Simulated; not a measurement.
# Ru3N2: a trial structure relaxed, part 4 of 4

Aim: relax Ru3N2 from this start, La2O3 type (P321, No. 150), and see where it ends.

DFT PBE, scalar-relativistic, plane waves, PAW. The steps go on from the part before.

## (5) Full relaxation

Contents of input.yaml:

```yaml
crystal:
  lattice:
    - [4.8293831822, 0.0, 0.0]
    - [-2.4146915911, 4.1823685204, 0.0]
    - [0.0, 0.0, 2.7476686128]
  atoms:
    - { symbol: Ru, position: [0.3336333849, 0.3336333849, 0.5] }
    - { symbol: Ru, position: [0.6663666151, 0.0, 0.5] }
    - { symbol: Ru, position: [0.0, 0.6663666151, 0.5] }
    - { symbol: "N", position: [0.3333333333, 0.6666666667, 0.0] }
    - { symbol: "N", position: [0.6666666667, 0.3333333333, 0.0] }
basis:
  ecutwfc: 420
kpoints:
  mp_grid: { grid: [12, 12, 14] }
hamiltonian:
  xc: pbe
scf:
  occupations: { method: gaussian, width: 0.1 }
output:
  forces: true
  stress: true
  eigenvalues: true
relax:
  adjacent_minimum: "off"
  f_tol: 0.01
  max_steps: 80
  cell: { stress_tol: 0.05 }
```

Run with:

```sh
dft run input.yaml --threads 1 --pin off --max-ram 2560MiB --backend cpu --events-out ev --progress --plain --runs-dir out
```

What it wrote:

```text
Warning: RAYON_NUM_THREADS=1 ignored (pool sized by the plan → 1); use --threads N
Engine: dft, x86_64-unknown-linux-gnu
Pseudopotentials: kind: paw
Pseudopotential: Ru, paw, valence charge 16, recommended cutoff 420 eV (normal), Ru.paw
Pseudopotential: N, paw, valence charge 5, recommended cutoff 420 eV (normal), N.paw
Functional definition: PBE
  parameter kappa = 0.804
  parameter beta = 0.06672455060314922
  exchange = pbe_x(kappa = kappa, mu = beta*pi^2/3)
  correlation = pbe_c(beta = beta)
Crystal: 5 atoms, lattice volume = 55.498 Å³
Basis set: ecut = 420 eV, 1065 PW (Γ), exchange–correlation on 72×72×40 points (8 copies of the dense FFT grid, shifted against one another)
Bands: 35, of which v1, the nominal top of the filled ones, is band 29 counted from 1 (28 counted from 0)
Symmetry: 12 space group operations
Space group: P-62m (ITA 189), of the structure as read, at distance tolerance 3.8e-5 Å
k-points: 152 of 2016 (time reversal used)
Non-local potential: Ru, projectors of the file, l = 0: 3, l = 1: 2, l = 2: 2, l = 3: 1
Non-local potential: N, projectors of the file, l = 0: 2, l = 1: 2, l = 2: 1
PAW form: soft (Blöchl's): semilocal exchange-correlation on the pseudo side does not see the compensation charge
PAW one-centre angular grid: Ru, 590 points (default); XC on 64 Gauss nodes
PAW one-centre angular grid: N, 110 points (default); XC on 64 Gauss nodes
Initial density: superposition of atomic densities (neutral atoms: chi_scale 0, normalization atom), corrected by the library's trained network
Initial wavefunctions: pseudopotential atomic-orbital guess
Functional: x = pbe(κ = 0.804, μ = 0.2195149727645171), c = pbe(β = 0.06672455060314922)
SCF iter   1: F=—  HF=-18401.195866 eV  |F-HF|=—  |Δ(HF+E_count)|=         —  Δρ=1.62e-2  dr2=7.79e-2  ethr=1.77e-3  ⟨swp⟩=5.7  Hψ=20092  notcnv=0
preconditioner: auto → Kerker (q_TF=auto, 2.748 Å⁻¹)  [metal: Δε(μ)=0.003 eV  Ē_g=7.059 eV  σ=0.100 eV  W_gap=0.02  n_scr=26 (ndim 8)  ℏωp=29.1 eV  f_vac=0.000  D(μ)=2.35/eV (n_scr^D=26)]
SCF iter   2: F=—  HF=-18401.188976 eV  |F-HF|=—  |Δ(HF+E_count)|=   6.89e-3  Δρ=8.37e-3  dr2=2.51e-2  ethr=1.34e-4  ⟨swp⟩=1.0  Hψ=6538  notcnv=0
SCF iter   3: F=—  HF=-18401.185081 eV  |F-HF|=—  |Δ(HF+E_count)|=   3.90e-3  Δρ=1.04e-3  dr2=1.27e-3  ethr=4.33e-5  ⟨swp⟩=2.1  Hψ=7190  notcnv=0
SCF iter   4: F=—  HF=-18401.184744 eV  |F-HF|=—  |Δ(HF+E_count)|=   3.37e-4  Δρ=3.65e-4  dr2=3.85e-5  ethr=2.20e-6  ⟨swp⟩=2.0  Hψ=8247  notcnv=0
SCF iter   5: F=—  HF=-18401.184781 eV  |F-HF|=—  |Δ(HF+E_count)|=   3.73e-5  Δρ=9.49e-5  dr2=6.50e-6  ethr=6.63e-8  ⟨swp⟩=2.1  Hψ=9178  notcnv=0
SCF iter   6: F=—  HF=-18401.184781 eV  |F-HF|=—  |Δ(HF+E_count)|=   6.20e-7  Δρ=2.89e-5  dr2=5.07e-7  ethr=1.12e-8  ⟨swp⟩=2.0  Hψ=6622  notcnv=0
SCF iter   7: F=-18401.184781 eV  HF=-18401.184781 eV  |F-HF|=2.14e-9  |Δ(HF+E_count)|=   3.78e-8  Δρ=7.20e-6  dr2=2.35e-8  ethr=1.72e-10  ⟨swp⟩=7.6  Hψ=21244  notcnv=0
SCF 1 converged in 7 iterations: F = -18401.184781 eV  dr2 = 2.35e-8
relax step   1: F+E_penalty+E_count = -18401.18478070 eV  Δ(F+E_penalty+E_count) = +0.000e0 eV  max|allowed force component| = 7.385e-2 eV/Å  Δτ_max = 0.0000 Å  P = -0.273 GPa  Ω = 55.498 Å³  (7 SCF iters, dr2 threshold 1.00e-7 eV, accepted)
Crystal: 5 atoms, lattice volume = 55.298 Å³
Initial density: handed on by an earlier stage of this run
Initial wavefunctions: those handed on with the density
iter 1 solved again at ethr=1.11e-6 eV; its pass at ethr=3.10e-3 eV (dr2=6.45e-4 eV) is discarded
SCF iter   1: F=—  HF=-18401.186400 eV  |F-HF|=—  |Δ(HF+E_count)|=         —  Δρ=2.06e-3  dr2=6.83e-4  ethr=1.11e-6  ⟨swp⟩=2.0  Hψ=23256  notcnv=0
preconditioner: auto → Kerker (q_TF=auto, 2.750 Å⁻¹)  [metal: Δε(μ)=0.009 eV  Ē_g=7.075 eV  σ=0.100 eV  W_gap=0.05  n_scr=26 (ndim 8)  ℏωp=29.1 eV  f_vac=0.000  D(μ)=2.31/eV (n_scr^D=26)]
SCF iter   2: F=—  HF=-18401.186272 eV  |F-HF|=—  |Δ(HF+E_count)|=   1.28e-4  Δρ=1.04e-3  dr2=2.22e-4  ethr=1.11e-6  ⟨swp⟩=1.0  Hψ=5320  notcnv=0
SCF iter   3: F=—  HF=-18401.186264 eV  |F-HF|=—  |Δ(HF+E_count)|=   8.04e-6  Δρ=1.49e-4  dr2=2.34e-5  ethr=3.82e-7  ⟨swp⟩=2.8  Hψ=9600  notcnv=0
SCF iter   4: F=—  HF=-18401.186258 eV  |F-HF|=—  |Δ(HF+E_count)|=   5.72e-6  Δρ=4.21e-5  dr2=1.04e-6  ethr=4.03e-8  ⟨swp⟩=2.0  Hψ=6767  notcnv=0
iter 5 did not close the SCF: its close was put off for the readings that it lacked (scf_convergence_deferred on its scf_iter line)
SCF iter   5: F=-18401.186258 eV  HF=-18401.186258 eV  |F-HF|=2.88e-8  |Δ(HF+E_count)|=   1.09e-7  Δρ=1.01e-5  dr2=7.33e-8  ethr=1.79e-9  ⟨swp⟩=2.0  Hψ=7059  notcnv=0
SCF iter   6: F=-18401.186258 eV  HF=-18401.186258 eV  |F-HF|=1.89e-10  |Δ(HF+E_count)|=   9.90e-9  Δρ=3.03e-6  dr2=3.70e-9  ethr=1.26e-10  ⟨swp⟩=2.0  Hψ=17013  notcnv=0
SCF 2 converged in 6 iterations: F = -18401.186258 eV  dr2 = 3.70e-9
relax step   2: F+E_penalty+E_count = -18401.18625819 eV  Δ(F+E_penalty+E_count) = -1.477e-3 eV  max|allowed force component| = 1.574e-2 eV/Å  Δτ_max = 0.0070 Å  P = +0.374 GPa  Ω = 55.298 Å³  energy of the carried Pulay correction = +4.850e-4 eV  (6 SCF iters, dr2 threshold 5.00e-7 eV, accepted)
Crystal: 5 atoms, lattice volume = 55.348 Å³
iter 1 solved again at ethr=3.58e-8 eV; its pass at ethr=3.10e-3 eV (dr2=2.08e-5 eV) is discarded
SCF iter   1: F=—  HF=-18401.186179 eV  |F-HF|=—  |Δ(HF+E_count)|=         —  Δρ=1.79e-4  dr2=1.94e-5  ethr=3.58e-8  ⟨swp⟩=2.0  Hψ=22621  notcnv=0
preconditioner: auto → Kerker (q_TF=auto, 2.750 Å⁻¹)  [metal: Δε(μ)=0.007 eV  Ē_g=7.068 eV  σ=0.100 eV  W_gap=0.04  n_scr=26 (ndim 8)  ℏωp=29.1 eV  f_vac=0.000  D(μ)=2.32/eV (n_scr^D=26)]
SCF iter   2: F=—  HF=-18401.186212 eV  |F-HF|=—  |Δ(HF+E_count)|=   3.28e-5  Δρ=8.55e-5  dr2=4.56e-6  ethr=3.35e-8  ⟨swp⟩=1.3  Hψ=5371  notcnv=0
iter 3 did not close the SCF: its close was put off for the readings that it lacked (scf_convergence_deferred on its scf_iter line)
SCF iter   3: F=-18401.186211 eV  HF=-18401.186211 eV  |F-HF|=2.24e-9  |Δ(HF+E_count)|=   7.68e-7  Δρ=1.24e-5  dr2=4.08e-8  ethr=7.86e-9  ⟨swp⟩=2.0  Hψ=7105  notcnv=0
iter 4 did not close the SCF: its close was put off for the readings that it lacked (scf_convergence_deferred on its scf_iter line)
SCF iter   4: F=-18401.186211 eV  HF=-18401.186211 eV  |F-HF|=9.46e-10  |Δ(HF+E_count)|=   5.13e-9  Δρ=1.94e-6  dr2=2.21e-9  ethr=7.04e-11  ⟨swp⟩=2.2  Hψ=7917  notcnv=0
iter 5 did not close the SCF: its close was put off for the readings that it lacked (scf_convergence_deferred on its scf_iter line)
SCF iter   5: F=-18401.186211 eV  HF=-18401.186211 eV  |F-HF|=1.82e-10  |Δ(HF+E_count)|=  1.27e-10  Δρ=5.87e-7  dr2=3.37e-10  ethr=3.81e-12  ⟨swp⟩=2.0  Hψ=7731  notcnv=0
SCF iter   6: F=-18401.186211 eV  HF=-18401.186211 eV  |F-HF|=0.00e0  |Δ(HF+E_count)|=  3.64e-11  Δρ=1.32e-7  dr2=1.19e-11  ethr=1.00e-12  ⟨swp⟩=1.0  Hψ=12305  notcnv=0
SCF 3 converged in 6 iterations: F = -18401.186211 eV  dr2 = 1.19e-11
relax step   3: F+E_penalty+E_count = -18401.18621105 eV  Δ(F+E_penalty+E_count) = +4.714e-5 eV  max|allowed force component| = 7.697e-3 eV/Å  Δτ_max = 0.0000 Å  P = +0.092 GPa  Ω = 55.348 Å³  energy of the carried Pulay correction = +3.636e-4 eV  (6 SCF iters, dr2 threshold 5.00e-7 eV, accepted)
Crystal: 5 atoms, lattice volume = 55.358 Å³
iter 1 solved again at ethr=1.02e-8 eV; its pass at ethr=3.10e-3 eV (dr2=5.90e-6 eV) is discarded
SCF iter   1: F=—  HF=-18401.186163 eV  |F-HF|=—  |Δ(HF+E_count)|=         —  Δρ=1.38e-4  dr2=5.46e-6  ethr=1.02e-8  ⟨swp⟩=2.0  Hψ=22851  notcnv=0
preconditioner: auto → Kerker (q_TF=auto, 2.750 Å⁻¹)  [metal: Δε(μ)=0.008 eV  Ē_g=7.065 eV  σ=0.100 eV  W_gap=0.04  n_scr=26 (ndim 8)  ℏωp=29.1 eV  f_vac=0.000  D(μ)=2.31/eV (n_scr^D=26)]
SCF iter   2: F=—  HF=-18401.186198 eV  |F-HF|=—  |Δ(HF+E_count)|=   3.51e-5  Δρ=6.75e-5  dr2=1.31e-6  ethr=9.42e-9  ⟨swp⟩=1.3  Hψ=5382  notcnv=0
SCF iter   3: F=—  HF=-18401.186198 eV  |F-HF|=—  |Δ(HF+E_count)|=   2.20e-7  Δρ=1.05e-5  dr2=6.84e-8  ethr=2.26e-9  ⟨swp⟩=2.3  Hψ=8472  notcnv=0
iter 4 did not close the SCF: its close was put off for the readings that it lacked (scf_convergence_deferred on its scf_iter line)
SCF iter   4: F=-18401.186198 eV  HF=-18401.186198 eV  |F-HF|=1.36e-9  |Δ(HF+E_count)|=   1.13e-8  Δρ=2.87e-6  dr2=2.76e-9  ethr=1.18e-10  ⟨swp⟩=2.1  Hψ=7263  notcnv=0
iter 5 did not close the SCF: its close was put off for the readings that it lacked (scf_convergence_deferred on its scf_iter line)
SCF iter   5: F=-18401.186198 eV  HF=-18401.186198 eV  |F-HF|=8.00e-11  |Δ(HF+E_count)|=  3.82e-10  Δρ=5.09e-7  dr2=1.66e-10  ethr=4.75e-12  ⟨swp⟩=2.0  Hψ=7893  notcnv=0
SCF iter   6: F=-18401.186198 eV  HF=-18401.186198 eV  |F-HF|=3.64e-12  |Δ(HF+E_count)|=  2.55e-11  Δρ=1.25e-7  dr2=9.98e-12  ethr=1.00e-12  ⟨swp⟩=1.7  Hψ=11499  notcnv=0
SCF 4 converged in 6 iterations: F = -18401.186198 eV  dr2 = 9.98e-12
relax step   4: F+E_penalty+E_count = -18401.18619803 eV  Δ(F+E_penalty+E_count) = +1.302e-5 eV  max|allowed force component| = 2.180e-4 eV/Å  Δτ_max = 0.0004 Å  P = +0.000 GPa  Ω = 55.358 Å³  energy of the carried Pulay correction = +3.400e-4 eV  (6 SCF iters, dr2 threshold 6.39e-8 eV, accepted)
Initial wavefunctions: pseudopotential atomic-orbital guess (no wavefunctions were taken with the density)
iter 1 solved again at ethr=1.55e-7 eV; its pass at ethr=3.10e-3 eV (dr2=9.02e-5 eV) is discarded
SCF iter   1: F=—  HF=-18401.185840 eV  |F-HF|=—  |Δ(HF+E_count)|=         —  Δρ=1.54e-5  dr2=2.36e-8  ethr=1.55e-7  ⟨swp⟩=3.8  Hψ=34357  notcnv=0
eigensolver tolerance schedule: the retry pair's looser diagonalisation over-reported the residual by 3822.88 of it (diagonalisation noise at 0.24 of the residual, at the tolerance the schedule requests for it); recorded, not acted on — ethr = c·dr2/N_el stays at c = 1.0e-1
SCF iter   2: F=—  HF=-18401.185876 eV  |F-HF|=—  |Δ(HF+E_count)|=   3.60e-5  Δρ=7.76e-6  dr2=4.45e-9  ethr=4.07e-11  ⟨swp⟩=2.8  Hψ=11442  notcnv=0
SCF iter   3: F=—  HF=-18401.185876 eV  |F-HF|=—  |Δ(HF+E_count)|=   7.74e-9  Δρ=1.20e-6  dr2=1.83e-10  ethr=7.67e-12  ⟨swp⟩=2.3  Hψ=9214  notcnv=0
iter 4 did not close the SCF: its close was put off for the readings that it lacked (scf_convergence_deferred on its scf_iter line)
SCF iter   4: F=-18401.185876 eV  HF=-18401.185876 eV  |F-HF|=1.46e-11  |Δ(HF+E_count)|=  1.82e-10  Δρ=1.50e-7  dr2=5.70e-12  ethr=1.00e-12  ⟨swp⟩=1.2  Hψ=5407  notcnv=0
iter 5 did not close the SCF: its close was put off for the readings that it lacked (scf_convergence_deferred on its scf_iter line)
SCF iter   5: F=-18401.185876 eV  HF=-18401.185876 eV  |F-HF|=3.64e-12  |Δ(HF+E_count)|=  3.64e-12  Δρ=2.87e-8  dr2=2.93e-13  ethr=1.00e-12  ⟨swp⟩=1.0  Hψ=5320  notcnv=0
iter 6 did not close the SCF: its close was put off for the readings that it lacked (scf_convergence_deferred on its scf_iter line)
SCF iter   6: F=-18401.185876 eV  HF=-18401.185876 eV  |F-HF|=0.00e0  |Δ(HF+E_count)|=  3.64e-12  Δρ=7.32e-9  dr2=2.93e-14  ethr=1.00e-12  ⟨swp⟩=1.0  Hψ=5320  notcnv=0
iter 7 did not close the SCF: its close was put off for the readings that it lacked (scf_convergence_deferred on its scf_iter line)
SCF iter   7: F=-18401.185876 eV  HF=-18401.185876 eV  |F-HF|=0.00e0  |Δ(HF+E_count)|=    0.00e0  Δρ=2.61e-9  dr2=2.99e-15  ethr=1.00e-12  ⟨swp⟩=1.0  Hψ=5320  notcnv=0
SCF iter   8: F=-18401.185876 eV  HF=-18401.185876 eV  |F-HF|=0.00e0  |Δ(HF+E_count)|=    0.00e0  Δρ=5.15e-10  dr2=1.34e-16  ethr=1.00e-12  ⟨swp⟩=1.9  Hψ=11666  notcnv=0
SCF 5 converged in 8 iterations: F = -18401.185876 eV  dr2 = 1.34e-16
relax step   5: F+E_penalty+E_count = -18401.18587551 eV  Δ(F+E_penalty+E_count) = +3.225e-4 eV  max|allowed force component| = 2.601e-4 eV/Å  Δτ_max = 0.0000 Å  P = -0.006 GPa  Ω = 55.358 Å³  stress off target by 2.59e-2 GPa  SCF on the basis re-selected at this cell (its energy is not comparable with the rows above)  (8 SCF iters)
basis re-selected at this cell: Δ(F+E_penalty+E_count) = +3.225e-4 eV, ΔP = -0.007 GPa vs the last step (what re-selecting the basis moved, of the pressure what is left beyond the Pulay correction that the steps carried, after the strain that the cell walked since its last selection, with what the two solves' SCF thresholds leave and, on support functions, any second-order correction that the steps lacked; it is no measure of the basis error at this ecutwfc). This SCF's stress stands 2.59e-2 GPa from its target on what of the cell is left free (relax.cell.stress_tol is 5.00e-2 GPa) and its largest allowed force component is 2.60e-4 eV/Å (relax.f_tol is 1.00e-2 eV/Å): within both
SCF converged after 8 iterations
Free energy (F): -18401.185876 eV
Harris-Foulkes:  -18401.185876 eV  (|F-HF|=0.00e0)
Internal energy: -18401.174304 eV  (E = F + TS)
E sigma→0 (E₀):  -18401.180090 eV
Entropy (-TS):   -0.011572 eV (-2.314 meV/atom)
Fermi energy:    20.346403 eV
--- Per-component energies (eV) ---
  E_band       = -235.513803
  E_kinetic    = 1800.118008
  E_local      = -4563.219115  (includes V_loc(G=0)·N_el)
  E_nonlocal   = 1126.094132
  E_hartree    = 1485.905257
  E_xc         = -688.829952
  E_vxc        = -866.704307  (∫ρ·V_xc dr)
  E_paw        = -10637.252603  (= ΣΔE_a)
  E_vpaw       = -703.612753  (= ΣTr[D̂ρ^β])
  E_aug_tail   = -0.000282  (compensation charges beyond the density's cutoff)
  E_ewald      = -6923.989749
  E_smearing   = -0.011572  (= −TS)
  E_closure    = -0.000000  (closes the sum)
  Σ components = -18401.185876   (vs F -18401.185876, Δ=0.00e0)
--- Forces (eV/Å), atoms counted from 1 ---
  atom   1  Ru    -0.00013003    -0.00022523    -0.00000000
  atom   2  Ru     0.00026007     0.00000000     0.00000000
  atom   3  Ru    -0.00013003     0.00022523     0.00000000
  atom   4  N      0.00000000    -0.00000000     0.00000000
  atom   5  N      0.00000000     0.00000000     0.00000000
  max |Σ_I F_I| component: 7.40e-17 eV/Å
--- Stress (GPa, compression-positive) ---
        0.003252       0.000000      -0.000000
        0.000000       0.003252       0.000000
       -0.000000       0.000000      -0.025939
  P = ⅓ Tr σ = -0.0065 GPa (-0.065 kbar)
--- Band table (eV; the first three rows and the last of 152) ---
  k-point 0: bands = ["-53.1921", "-53.1056", "-53.1056", "-23.4706", "-23.3176", "-23.3176", "-23.1121", "-23.0670", "-22.9798", "-22.9798", "-22.7970", "-22.7970", "2.6253", "4.3958", "12.7952", "12.7952", "14.0172", "14.2028", "14.2028", "14.7171", "15.4836", "16.1770", "16.8410", "16.8410", "18.4905", "18.4905", "18.9028", "18.9028", "19.9785", "20.2085", "20.2085", "20.8016", "20.8016", "21.2832", "21.6189"]
  k-point 1: bands = ["-53.1897", "-53.1033", "-53.1033", "-23.4667", "-23.3144", "-23.3144", "-23.1113", "-23.0910", "-23.0035", "-23.0035", "-22.7948", "-22.7948", "2.6921", "4.3842", "12.8751", "12.8751", "13.8994", "14.1442", "14.1442", "14.4298", "15.6300", "16.2663", "16.8862", "16.8862", "18.1254", "18.1254", "19.4127", "19.4127", "19.9812", "19.9812", "20.1191", "20.9975", "20.9975", "21.1551", "21.8092"]
  k-point 2: bands = ["-53.1829", "-53.0969", "-53.0969", "-23.4558", "-23.3057", "-23.3057", "-23.1680", "-23.0988", "-23.0693", "-23.0693", "-22.7887", "-22.7887", "2.8826", "4.3507", "13.0012", "13.0012", "13.6029", "13.7922", "14.0783", "14.0783", "15.9780", "16.4438", "17.0375", "17.0375", "17.8244", "17.8244", "19.5195", "19.5195", "20.1336", "20.1336", "20.4701", "20.8458", "21.3597", "21.3597", "22.3105"]
  k-point 151: bands = ["-53.0876", "-53.0876", "-53.0868", "-23.4962", "-23.4962", "-23.4775", "-23.3647", "-23.3647", "-23.0712", "-23.0617", "-22.7974", "-22.7974", "4.0564", "4.0564", "11.8771", "11.8771", "13.0231", "13.9034", "13.9034", "13.9076", "15.8281", "17.6098", "17.6098", "17.6417", "18.6758", "18.6758", "19.4678", "19.9163", "20.0405", "20.0405", "21.3969", "21.3969", "22.4690", "22.4690", "23.7572"]
--- Relaxed structure (4 steps of the walk, 4 accepted, 1 SCFs on fresh bases) ---
  F+E_penalty+E_count = -18401.18587551 eV   max|allowed force component| = 2.601e-4 eV/Å   (the final SCF, on the basis selected at the relaxed cell)
  cell:  # Å, volume = 55.3581 Å³
    - [4.827780440544353, 0.0, 0.0]
    - [-2.4138902202721764, 4.180980505405039, 0.0]
    - [0.0, 0.0, 2.7425551646178947]
  atoms:
    - { symbol: Ru, position: [0.3320882883447402, 0.3320882883447402, 0.5] }
    - { symbol: Ru, position: [0.6679117116552598, 3.6292426984304255e-20, 0.5] }
    - { symbol: Ru, position: [-5.551115123125783e-17, 0.6679117116552596, 0.5] }
    - { symbol: N, position: [0.33333333333333326, 0.6666666666666665, 0.0] }
    - { symbol: N, position: [0.6666666666666665, 0.33333333333333326, 0.0] }
```

Run time: 4.6 min. Hardware: 1 thread of Intel Xeon at 2.50GHz (Skylake/Cascade Lake), shared host; peak memory 0.56 GiB.

Relaxation path:

```
step  E - E(step 1) (eV/cell)  largest force component (eV/Å)  pressure (GPa)  volume (Å³)
   1                   0.0000                          0.0739           -0.27        55.50
   2                  -0.0015                          0.0157            0.37        55.30
   3                  -0.0014                          0.0077            0.09        55.35
   4                  -0.0014                          0.0002            0.00        55.36
   5                  -0.0011                          0.0003           -0.01        55.36
```

Step 1 is the start. Step 5 repeats the geometry before it on a plane-wave basis chosen anew for that cell, so its energy need not be comparable with the rows above.

|  | before | after | change |
| --- | --- | --- | --- |
| a (Å) | 4.829 | 4.828 | 0.0 % |
| b (Å) | 4.829 | 4.828 | 0.0 % |
| c (Å) | 2.748 | 2.743 | -0.2 % |
| volume (Å³/atom) | 11.10 | 11.07 | -0.3 % |
| shortest distance (Å) | 2.116 | 2.117 | 0.0 % |
| space group (0.01 Å) | P-62m | P-62m | same |

The run keeps the 12 symmetry operations of the start, so it could not have lowered the symmetry.

## (6) Variant: ecutrho_ratio 12, mp_grid.grid [10, 10, 11], lower_state_search light

Contents of input.yaml:

```yaml
crystal:
  lattice:
    - [4.8277804405, 0.0, 0.0]
    - [-2.4138902203, 4.1809805054, 0.0]
    - [0.0, 0.0, 2.7425551646]
  atoms:
    - { symbol: Ru, position: [0.3320882883, 0.3320882883, 0.5] }
    - { symbol: Ru, position: [0.6679117117, 0.0, 0.5] }
    - { symbol: Ru, position: [0.0, 0.6679117117, 0.5] }
    - { symbol: "N", position: [0.3333333333, 0.6666666667, 0.0] }
    - { symbol: "N", position: [0.6666666667, 0.3333333333, 0.0] }
basis:
  ecutwfc: 420
  ecutrho_ratio: 12
kpoints:
  mp_grid: { grid: [10, 10, 11] }
hamiltonian:
  xc: pbe
scf:
  occupations: { method: gaussian, width: 0.1 }
  lower_state_search: light
output:
  forces: true
  eigenvalues: true
  stress: true
```

Run with:

```sh
dft run input.yaml --threads 1 --pin off --max-ram 2560MiB --backend cpu --events-out ev --progress --plain --runs-dir out
```

What it wrote, shortened:

```text
Warning: RAYON_NUM_THREADS=1 ignored (pool sized by the plan → 1); use --threads N
[...]
Pseudopotentials: kind: paw
Pseudopotential: Ru, paw, valence charge 16, recommended cutoff 420 eV (normal), Ru.paw
Pseudopotential: N, paw, valence charge 5, recommended cutoff 420 eV (normal), N.paw
Functional definition: PBE
[...]
Crystal: 5 atoms, lattice volume = 55.358 Å³
[...]
  atom   2  Ru    -0.01902436    -0.00000000     0.00000000
  atom   3  Ru     0.00951218    -0.01647558     0.00000000
  atom   4  N     -0.00000000    -0.00000000     0.00000000
  atom   5  N     -0.00000000    -0.00000000     0.00000000
[...]
--- Stress (GPa, compression-positive) ---
        0.026081       0.000000       0.000000
        0.000000       0.026081       0.000000
        0.000000       0.000000       0.053871
  P = ⅓ Tr σ = 0.0353 GPa (0.353 kbar)
--- Band table (eV; the first three rows and the last of 84) ---
[...]
```

Run time: 27 s. Hardware: 1 thread of Intel Xeon at 2.50GHz (Skylake/Cascade Lake), shared host; peak memory 0.54 GiB.

| run | ending | energy change | pressure (GPa) | gap (eV) | force (eV/Å) | cycles | time |
| --- | --- | --- | --- | --- | --- | --- | --- |
| step 5 | converged | 0 | 0.0 | 0.00 | 0.00 | - | 4.6 min |
| variant | converged | -0.4 meV/atom | 0.0 | 0.00 | 0.02 | 7 | 27 s |

Changing the numerical grids, k-point mesh and search for lower states hardly moves the energy: -0.4 meV/atom.

## (7) Results

The summary covers parts 1 to 4. Changes of volume or cell count from the first structure of part 1.

Formation energies count from the elements, computed with the same settings in runs not shown here.

```
                          quantity                                                                       value
                              cell  a = 4.828 Å, b = 4.828 Å, c = 2.743 Å, α = 90.00°, β = 90.00°, γ = 120.00°
                       space group                                                             P-62m (No. 189)
                            volume                                                               11.07 Å³/atom
                   gap on the mesh                                                                none (metal)
formation energy from the elements                                                              +0.583 eV/atom
```

**Reading.** The structure ended in another space group than at the start: P321 to P-62m. The formation energy of +0.58 eV/atom is positive, so the elements lie lower than this structure; another structure of the compound can lie lower. Where forces pass 15 eV/Å atoms stand far too close, the PAW spheres overlap strongly and those numbers are rough.
